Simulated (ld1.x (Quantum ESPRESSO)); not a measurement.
**Pseudopotential generation for Mn: TM, PBEsol**

Aim: build the potential from the settings below, then test how well it stands in for the atom: other configurations, scattering, ghost states and the plane-wave cutoff that it needs.

Method: ld1.x (Quantum ESPRESSO) 7.5, PBEsol, scalar-relativistic.

### Step 1. The design

Typed settings, in words:

```
element                 : manganese (Mn, Z = 25)
type                    : norm-conserving Troullier–Martins (Kleinman–Bylander form)
frozen core             : [Ar]
valence charge          : 7
reference configuration : 3d5 4s1 4p1
partial waves           : 4s (bound): rc 2.50 bohr; 3d (bound): rc 1.40 bohr; 4p (bound): rc 2.15 bohr
local potential         : the p channel
core correction         : Bessel-smoothed model core inside 0.65 bohr
```

An earlier all-electron run gives the scale for the radii.

All-electron outer shells of the reference configuration (PBEsol, scalar-relativistic, ld1.x):

```csv
shell,level (eV),outermost node (bohr),outermost maximum (bohr)
3s,-87.27,0.34,0.74
3p,-56.11,0.31,0.75
3d,-8.35,–,0.76
4s,-6.10,1.05,2.47
4p,-2.12,1.16,3.30
```

### Step 2. The generation run

File Mn.in:

```
 &input
   title='Mn', zed=25., rel=1, dft='PBESOL', iswitch=3,
   config='[Ar] 3d5 4s1 4p1',
   nld=3, rlderiv=2.70, eminld=-3.0, emaxld=5.0, deld=0.02
 /
 &inputp
   pseudotype=2, tm=.true., lloc=1,
   nlcc=.true., new_core_ps=.true., rcore=0.65,
   file_pseudopw='Mn.UPF', file_wfcaegen='ae.wfc', file_wfcncgen='nc.wfc', file_beta='beta', file_chi='chi'
 /
3
4S  1  0   1.00   0.00  2.50  2.50  0.0
3D  3  2   5.00   0.00  1.40  1.40  0.0
4P  2  1   1.00   0.00  2.15  2.15  0.0
 &test
   configts(1)='3d5 4s1 4p1'
 /
```

Started as:

```bash
$ ld1.x < Mn.in > Mn.out
```

Output in Mn.out (without the banner and most projector matrices):

```text
     Program LD1 v.7.5
     --------------------------- All-electron run ----------------------------

     Mn
     scalar relativistic calculation

     atomic number is 25.00
     dft =PBESOL   lsd =0 sic =0 latt =0  beta=0.20 tr2=1.0E-14
     Exchange-correlation= PBESOL
                           (   1   4  10   8   0   0   0)
     mesh =1187 r(mesh) = 100.09544 a.u. xmin = -7.00 dx = 0.01250
     1 Ry =  13.60569312 eV, c = 137.03599908

     n l     nl                  e(Ry)          e(Ha)          e(eV)
     1 0     1S 1( 2.00)      -472.1743      -236.0871     -6424.2584
     2 0     2S 1( 2.00)       -54.7304       -27.3652      -744.6447
     2 1     2P 1( 6.00)       -46.3998       -23.1999      -631.3014
     3 0     3S 1( 2.00)        -6.4139        -3.2069       -87.2650
     3 1     3P 1( 6.00)        -4.1238        -2.0619       -56.1068
     3 2     3D 1( 5.00)        -0.6136        -0.3068        -8.3479
     4 0     4S 1( 1.00)        -0.4487        -0.2243        -6.1043
     4 1     4P 1( 1.00)        -0.1556        -0.0778        -2.1176

     final scf error:  8.5E-15 reached in  28 iterations

     Etot =   -2314.045442 Ry,   -1157.022721 Ha,  -31484.192155 eV

     Ekin =    2339.304634 Ry,    1169.652317 Ha,   31827.860967 eV
     Encl =   -5523.856284 Ry,   -2761.928142 Ha,  -75155.893456 eV
     Eh   =     971.941063 Ry,     485.970532 Ha,   13223.931842 eV
     Exc  =    -101.434855 Ry,     -50.717427 Ha,   -1380.091508 eV

     normalization and overlap integrals

     s(1S/1S) =  1.000000  <r> =   0.0609  <r2> =    0.0050  r(max) =   0.0400
     s(2S/2S) =  1.000000  <r> =   0.2797  <r2> =    0.0924  r(max) =   0.2331
     s(2P/2P) =  1.000000  <r> =   0.2473  <r2> =    0.0752  r(max) =   0.1885
     s(3S/3S) =  1.000000  <r> =   0.8524  <r2> =    0.8390  r(max) =   0.7361
     s(3P/3P) =  1.000000  <r> =   0.9048  <r2> =    0.9661  r(max) =   0.7547
     s(3D/3D) =  1.000000  <r> =   1.2053  <r2> =    1.9484  r(max) =   0.7642
     s(4S/4S) =  1.000000  <r> =   3.0120  <r2> =   10.5077  r(max) =   2.4747
     s(4P/4P) =  1.000000  <r> =   4.2073  <r2> =   21.0039  r(max) =   3.2990

     ------------------------ End of All-electron run ------------------------

     --------------------- Generating NC pseudopotential ---------------------

      Generating local pot.: lloc=1, matching radius rcloc =   2.1500

      Computing core charge for nlcc:

       r > 0.66 : true rho core
      Core charge pseudized with two Bessel functions
      Integrated core pseudo-charge :   8.95

      Wfc   4S  rcut= 2.475  Using Troullier-Martins method

      Wfc   3D  rcut= 1.393  Using Troullier-Martins method

     ------------------- End of pseudopotential generation -------------------

     [... the all-electron block is printed once more ...]


     Computing logarithmic derivative in   2.68423
     Computing logarithmic derivative in   2.68423
     Computing the partial wave expansion
     R is outside the sphere for l=    0 j= 0.00
       no projector for channel:   1
     R is outside the sphere for l=    2 j= 0.00

     ---------------------- Testing the pseudopotential ----------------------

     Mn
     scalar relativistic calculation

     atomic number is 25.00   valence charge is  7.00
     dft =PBESOL   lsd =0 sic =0 latt =0  beta=0.20 tr2=1.0E-14
     mesh =1187 r(mesh) = 100.09544 xmin = -7.00 dx = 0.01250

     n l     nl             e AE (Ry)        e PS (Ry)    De AE-PS (Ry)
     3 2     3D   1( 5.00)       -0.61356       -0.61356        0.00000
     1 0     4S   1( 1.00)       -0.44865       -0.44866        0.00000
     2 1     4P   1( 1.00)       -0.15564       -0.15564       -0.00000

     eps = 7.5E-15  iter = 12

     Etot =   -2314.045442 Ry,   -1157.022721 Ha,  -31484.192155 eV
     Etotps =   -44.462029 Ry,     -22.231015 Ha,    -604.936728 eV

     Ekin =      52.901150 Ry,      26.450575 Ha,     719.756814 eV
     Encl =     -56.129403 Ry,     -28.064702 Ha,    -763.679435 eV
     Ehrt =      26.702442 Ry,      13.351221 Ha,     363.305231 eV
     Ecxc =     -24.572100 Ry,     -12.286050 Ha,    -334.320446 eV
     (Ecc =     -14.882733 Ry,      -7.441367 Ha,    -202.489903 eV)
     Epseu=     -43.364119 Ry,     -21.682059 Ha,    -589.998893 eV

     ---------------------- End of pseudopotential test ----------------------
```

Wall time 1.1 s (1 thread of Neoverse-V2, shared host). This counts the later configuration tests of the new file too.

All-electron and pseudo partial waves u(r) = r·R(r), from the program's wave files:

```
r (bohr)    4p AE   4p PS   3d AE   3d PS
   0.125   0.1101  0.0034  0.0969  0.0229
   0.250   0.0548  0.0131  0.3548  0.1592
   0.375  -0.0684  0.0282  0.6040  0.4221
   0.500  -0.1581  0.0469  0.7752  0.7125
   0.625  -0.1925  0.0673  0.8657  0.9104
   0.750  -0.1811  0.0880  0.8932  0.9727
   0.875  -0.1397  0.1078  0.8794  0.9383
   1.000  -0.0818  0.1266  0.8413  0.8673
   1.125  -0.0167  0.1452  0.7905  0.7965
   1.250   0.0497  0.1651  0.7341  0.7345
   1.375   0.1138  0.1878  0.6765  0.6765
   1.500   0.1736  0.2149  0.6203  0.6203
   1.625   0.2282  0.2470  0.5668  0.5668
   1.750   0.2772  0.2834  0.5168  0.5168
   1.875   0.3206  0.3218  0.4705  0.4705
   2.000   0.3586  0.3587  0.4281  0.4281
   2.125   0.3916  0.3916  0.3893  0.3893
   2.250   0.4197  0.4197  0.3540  0.3540
   2.375   0.4435  0.4435  0.3218  0.3218
   2.500   0.4632  0.4632  0.2925  0.2925
   2.625   0.4791  0.4791  0.2659  0.2659
   2.750   0.4916  0.4916  0.2417  0.2417
   2.875   0.5010  0.5010  0.2197  0.2197
   3.000   0.5075  0.5075  0.1997  0.1997
   3.125   0.5115  0.5115  0.1815  0.1815
   3.250   0.5131  0.5131  0.1650  0.1650
```

### Step 3. Testing the new file in other configurations

File Mn.test.in:

```
 &input
   title='Mn', zed=25., rel=1, dft='PBESOL', iswitch=2,
   config='[Ar] 3d5 4s1 4p1'
 /
 &test
   file_pseudo='Mn.UPF', nconf=8,
   configts(1)='3d5 4s1 4p1',
   configts(2)='3d5 4s2 4p0',
   configts(3)='3d5 4s1 4p0',
   configts(4)='3d5 4s0 4p0',
   configts(5)='3d5.5 4s1.5 4p0',
   configts(6)='3d4 4s2 4p0',
   configts(7)='3d4 4s2 4p1',
   configts(8)='3d6 4s1 4p0'
 /
```

Started as:

```bash
$ ld1.x < Mn.test.in > Mn.test.out
```

Mn.test.out, the pseudopotential blocks:

```text
     ---------------------- Testing the pseudopotential ----------------------

     Mn
     scalar relativistic calculation

     atomic number is 25.00   valence charge is  7.00
     dft =PBESOL   lsd =0 sic =0 latt =0  beta=0.20 tr2=1.0E-14
     mesh =1187 r(mesh) = 100.09544 xmin = -7.00 dx = 0.01250

     n l     nl             e AE (Ry)        e PS (Ry)    De AE-PS (Ry)
     3 2     3D   1( 5.00)       -0.61356       -0.61356        0.00000
     1 0     4S   1( 1.00)       -0.44865       -0.44866        0.00000
     2 1     4P   1( 1.00)       -0.15564       -0.15564       -0.00000

     eps = 9.1E-15  iter = 12

     Etot =   -2314.045442 Ry,   -1157.022721 Ha,  -31484.192156 eV
     Etotps =   -44.462029 Ry,     -22.231015 Ha,    -604.936728 eV

     Ekin =      52.901150 Ry,      26.450575 Ha,     719.756813 eV
     Encl =     -56.129403 Ry,     -28.064702 Ha,    -763.679435 eV
     Ehrt =      26.702442 Ry,      13.351221 Ha,     363.305231 eV
     Ecxc =     -24.572100 Ry,     -12.286050 Ha,    -334.320446 eV
     (Ecc =     -14.882733 Ry,      -7.441367 Ha,    -202.489903 eV)
     Epseu=     -43.364119 Ry,     -21.682059 Ha,    -589.998892 eV

     ---------------------- End of pseudopotential test ----------------------

     ---------------------- Testing the pseudopotential ----------------------

     Mn
     [...]
     n l     nl             e AE (Ry)        e PS (Ry)    De AE-PS (Ry)
     3 2     3D   1( 5.00)       -0.49935       -0.49955        0.00021
     1 0     4S   1( 2.00)       -0.37665       -0.37612       -0.00053
     2 1     4P   1( 0.00)       -0.09902       -0.09896       -0.00007

     eps = 7.9E-15  iter =  7

     Etot =   -2314.330920 Ry,   -1157.165460 Ha,  -31488.076280 eV
     Etotps =   -44.747310 Ry,     -22.373655 Ha,    -608.818162 eV
     dEtot_ae =      -0.285478 Ry
     dEtot_ps =      -0.285280 Ry,   Delta E=      -0.000198 Ry

     [...]
     ---------------------- End of pseudopotential test ----------------------

     ---------------------- Testing the pseudopotential ----------------------

     Mn
     [...]
     n l     nl             e AE (Ry)        e PS (Ry)    De AE-PS (Ry)
     3 2     3D   1( 5.00)       -1.09763       -1.09483       -0.00280
     1 0     4S   1( 1.00)       -0.87298       -0.87371        0.00073
     2 1     4P   1( 0.00)       -0.52585       -0.52652        0.00067

     eps = 1.2E-15  iter =  7

     Etot =   -2313.711153 Ry,   -1156.855577 Ha,  -31479.643927 eV
     Etotps =   -44.127529 Ry,     -22.063765 Ha,    -600.385619 eV
     dEtot_ae =       0.334289 Ry
     dEtot_ps =       0.334500 Ry,   Delta E=      -0.000212 Ry

     [...]
     ---------------------- End of pseudopotential test ----------------------

     ---------------------- Testing the pseudopotential ----------------------

     Mn
     [...]
     n l     nl             e AE (Ry)        e PS (Ry)    De AE-PS (Ry)
     3 2     3D   1( 5.00)       -1.78459       -1.78005       -0.00454
     1 0     4S   1( 0.00)       -1.41309       -1.41719        0.00410
     2 1     4P   1( 0.00)       -1.00490       -1.00986        0.00496

     eps = 9.2E-15  iter = 10

     Etot =   -2312.571083 Ry,   -1156.285542 Ha,  -31464.132484 eV
     Etotps =   -42.985141 Ry,     -21.492571 Ha,    -584.842644 eV
     dEtot_ae =       1.474359 Ry
     dEtot_ps =       1.476888 Ry,   Delta E=      -0.002529 Ry

     [...]
     ---------------------- End of pseudopotential test ----------------------

     ---------------------- Testing the pseudopotential ----------------------

     Mn
     [...]
     n l     nl             e AE (Ry)        e PS (Ry)    De AE-PS (Ry)
     3 2     3D   1( 5.50)       -0.36120       -0.34083       -0.02037  !
     1 0     4S   1( 1.50)       -0.33792       -0.34048        0.00256
     2 1     4P   1( 0.00)       -0.08065       -0.08265        0.00200

     eps = 4.7E-15  iter = 15

     Etot =   -2314.366577 Ry,   -1157.183289 Ha,  -31488.561422 eV
     Etotps =   -44.776829 Ry,     -22.388414 Ha,    -609.219793 eV
     dEtot_ae =      -0.321135 Ry
     dEtot_ps =      -0.314799 Ry,   Delta E=      -0.006336 Ry

     [...]
     ---------------------- End of pseudopotential test ----------------------

     ---------------------- Testing the pseudopotential ----------------------

     Mn
     [...]
     n l     nl             e AE (Ry)        e PS (Ry)    De AE-PS (Ry)
     3 2     3D   1( 4.00)       -1.48828       -1.57541        0.08712  !
     1 0     4S   1( 2.00)       -0.99860       -0.99819       -0.00041
     2 1     4P   1( 0.00)       -0.61280       -0.61384        0.00104

     eps = 2.3E-16  iter = 12

     Etot =   -2313.359785 Ry,   -1156.679892 Ha,  -31474.863311 eV
     Etotps =   -43.737499 Ry,     -21.868750 Ha,    -595.078991 eV
     dEtot_ae =       0.685657 Ry
     dEtot_ps =       0.724530 Ry,   Delta E=      -0.038873 Ry

     [...]
     ---------------------- End of pseudopotential test ----------------------

     ---------------------- Testing the pseudopotential ----------------------

     Mn
     [...]
     n l     nl             e AE (Ry)        e PS (Ry)    De AE-PS (Ry)
     3 2     3D   1( 4.00)       -0.95585       -1.03921        0.08336  !
     1 0     4S   1( 2.00)       -0.52892       -0.52720       -0.00172
     2 1     4P   1( 1.00)       -0.19238       -0.19134       -0.00104

     eps = 8.7E-15  iter = 26

     Etot =   -2313.755543 Ry,   -1156.877772 Ha,  -31480.247880 eV
     Etotps =   -44.132826 Ry,     -22.066413 Ha,    -600.457688 eV
     dEtot_ae =       0.289899 Ry
     dEtot_ps =       0.329203 Ry,   Delta E=      -0.039304 Ry

     [...]
     ---------------------- End of pseudopotential test ----------------------

     ---------------------- Testing the pseudopotential ----------------------

     Mn
     [...]
     n l     nl             e AE (Ry)        e PS (Ry)    De AE-PS (Ry)
     3 2     3D   1( 6.00)       -0.24924       -0.22353       -0.02570  !
     1 0     4S   1( 1.00)       -0.30431       -0.31303        0.00872  !
     2 1     4P   1( 0.00)       -0.06519       -0.07084        0.00565  !

     eps = 4.3E-15  iter = 14

     Etot =   -2314.357796 Ry,   -1157.178898 Ha,  -31488.441945 eV
     Etotps =   -44.753227 Ry,     -22.376613 Ha,    -608.898670 eV
     dEtot_ae =      -0.312354 Ry
     dEtot_ps =      -0.291197 Ry,   Delta E=      -0.021156 Ry

     [...]
     ---------------------- End of pseudopotential test ----------------------
```

Energies count from the reference configuration 3d5 4s1 4p1; the error is all-electron less pseudo.

| valence configuration | charge | ΔE all-electron (eV) | error AE − PS (meV) |
| --- | --- | --- | --- |
| 3d5 4s2 4p0 | 0 | -3.884 | -2.7 |
| 3d5 4s1 4p0 | +1 | 4.548 | -2.9 |
| 3d5 4s0 4p0 | +2 | 20.060 | -34 |
| 3d5.5 4s1.5 4p0 | 0 | -4.369 | -86 |
| 3d4 4s2 4p0 | +1 | 9.329 | -529 |
| 3d4 4s2 4p1 | 0 | 3.944 | -535 |
| 3d6 4s1 4p0 | 0 | -4.250 | -288 |

### Step 4. Scattering by logarithmic derivatives

Taken from the files of the generation run. The phase is arctan(r·u′/u) with u = r·R, unwrapped, with energies in Ry. A pole is an energy at which the radial function vanishes at the test radius. The pseudo phase is shifted by a multiple of π to meet the all-electron one at the reference energy. Levels narrower than the energy grid can be missing from the poles. The last column is the largest difference on the grid between −1 and +1 Ry.

| channel | radius (bohr) | reference (Ry) | poles AE | poles PS | window around the reference with phases within 0.05 rad (Ry) | largest difference near zero (rad) |
| --- | --- | --- | --- | --- | --- | --- |
| s | 2.68 | -0.45 | 1.34 | 1.41 | below 3.2 | 0.006 |
| p | 2.68 | -0.16 | 2.28 | 1.85 | below 1.7 | 0.032 |
| d | 2.68 | -0.61 | -0.48, 3.88 | -0.48 | below 0.2 | 0.180 |

Phases (rad) along the scan:

```
E (Ry)    d AE    d PS    s AE    s PS
 -3.00   1.356   1.359   1.311   1.312
 -2.52   1.336   1.340   1.274   1.275
 -2.04   1.308   1.313   1.217   1.218
 -1.56   1.261   1.270   1.117   1.118
 -1.08   1.147   1.163   0.889   0.891
 -0.60  -1.208  -1.208   0.155   0.155
 -0.12  -1.821  -1.793  -0.959  -0.957
  0.36  -1.977  -1.911  -1.339  -1.335
  0.84  -2.224  -2.045  -1.486  -1.480
  1.32  -2.893  -2.283  -1.568  -1.559
  1.80  -3.946  -2.830  -1.627  -1.615
  2.28  -4.375  -3.698  -1.679  -1.661
  2.76  -4.543  -4.192  -1.735  -1.706
  3.24  -4.634  -4.405  -1.807  -1.757
  3.72  -4.695  -4.516  -1.921  -1.823
  4.20  -4.744  -4.584  -2.160  -1.926
  4.68  -4.789  -4.631  -2.854  -2.123
```

### Step 5. Cutoff and ghost test in a Bessel basis

A separate test, outside the generator: the pseudo-atom's Hamiltonian at the reference potential is diagonalised in spherical Bessel functions j_l(qr) that vanish at 20 bohr, with q² up to the cutoff.

All-electron valence levels (Ry): 4s -0.4486, 3d -0.6136, 4p -0.1556. The lowest levels of each channel (Ry) by cutoff; the last column sums, over occupied levels, occupation times the distance from the level at 400 Ry. A positive value at high cutoff is not a bound level.

```
cutoff (Ry)      s #1     s #2     d #1     p #1    f #1  Σ f·Δε (mRy)
          8  -10.2178  -0.4465   0.0331  -0.1509  0.0932        3240.1
         12  -12.7051  -0.4468   0.0331  -0.1514  0.0932        3239.1
         21  -13.0565  -0.4485   0.0326  -0.1550  0.0932        3231.5
         30  -13.4559  -0.4486   0.0315  -0.1555  0.0932        3225.4
         45  -13.5370  -0.4486   0.0059  -0.1556  0.0932        3097.4
         55  -13.5667  -0.4486  -0.2392  -0.1556  0.0932        1871.6
         80  -13.5755  -0.4487  -0.5571  -0.1556  0.0932         282.4
        100  -13.5780  -0.4487  -0.6077  -0.1556  0.0932          29.3
        110  -13.5790  -0.4487  -0.6119  -0.1556  0.0932           8.4
        140  -13.5800  -0.4487  -0.6134  -0.1556  0.0932           1.0
        180  -13.5804  -0.4487  -0.6134  -0.1556  0.0932           0.6
        400  -13.5806  -0.4487  -0.6136  -0.1556  0.0932           0.0
```

The sum stays within 10 mRy from 110 Ry and within 1 mRy from 140 Ry. The sum leaves out empty levels, which can need more. Ghost test: ghost state, bound below the all-electron valence or empty levels of the same l: s at -184.8 eV.

### Step 6. Results

```
                                                quantity                      value
               cutoffs for 10 and 1 mRy, occupied levels          110 Ry and 140 Ry
                                            bound ghosts            s at -184.77 eV
                            largest test error (AE − PS)  -535 meV, for 3d4 4s2 4p1
largest phase difference near zero energy, channels read                  0.180 rad
```

What this shows: A bound ghost (s) makes it unfit for use: electrons can fall into a state that the atom doesn't have. The worst unpolarised test, 3d4 4s2 4p1, is off by 535 meV on 3.9 eV; by total energies transferability rates as poor. By its cutoff, 110 Ry for the looser tolerance, it is hard. The slowest occupied level is 3d: taken alone it needs 120 Ry to come within 1 mRy, against 21 Ry for 4p. Near zero energy the largest phase difference among the channels read is 0.18 rad, in the d channel. In the p channel the atom's pole at 2.28 Ry sits lower, at 1.85 Ry, in the pseudo curve.
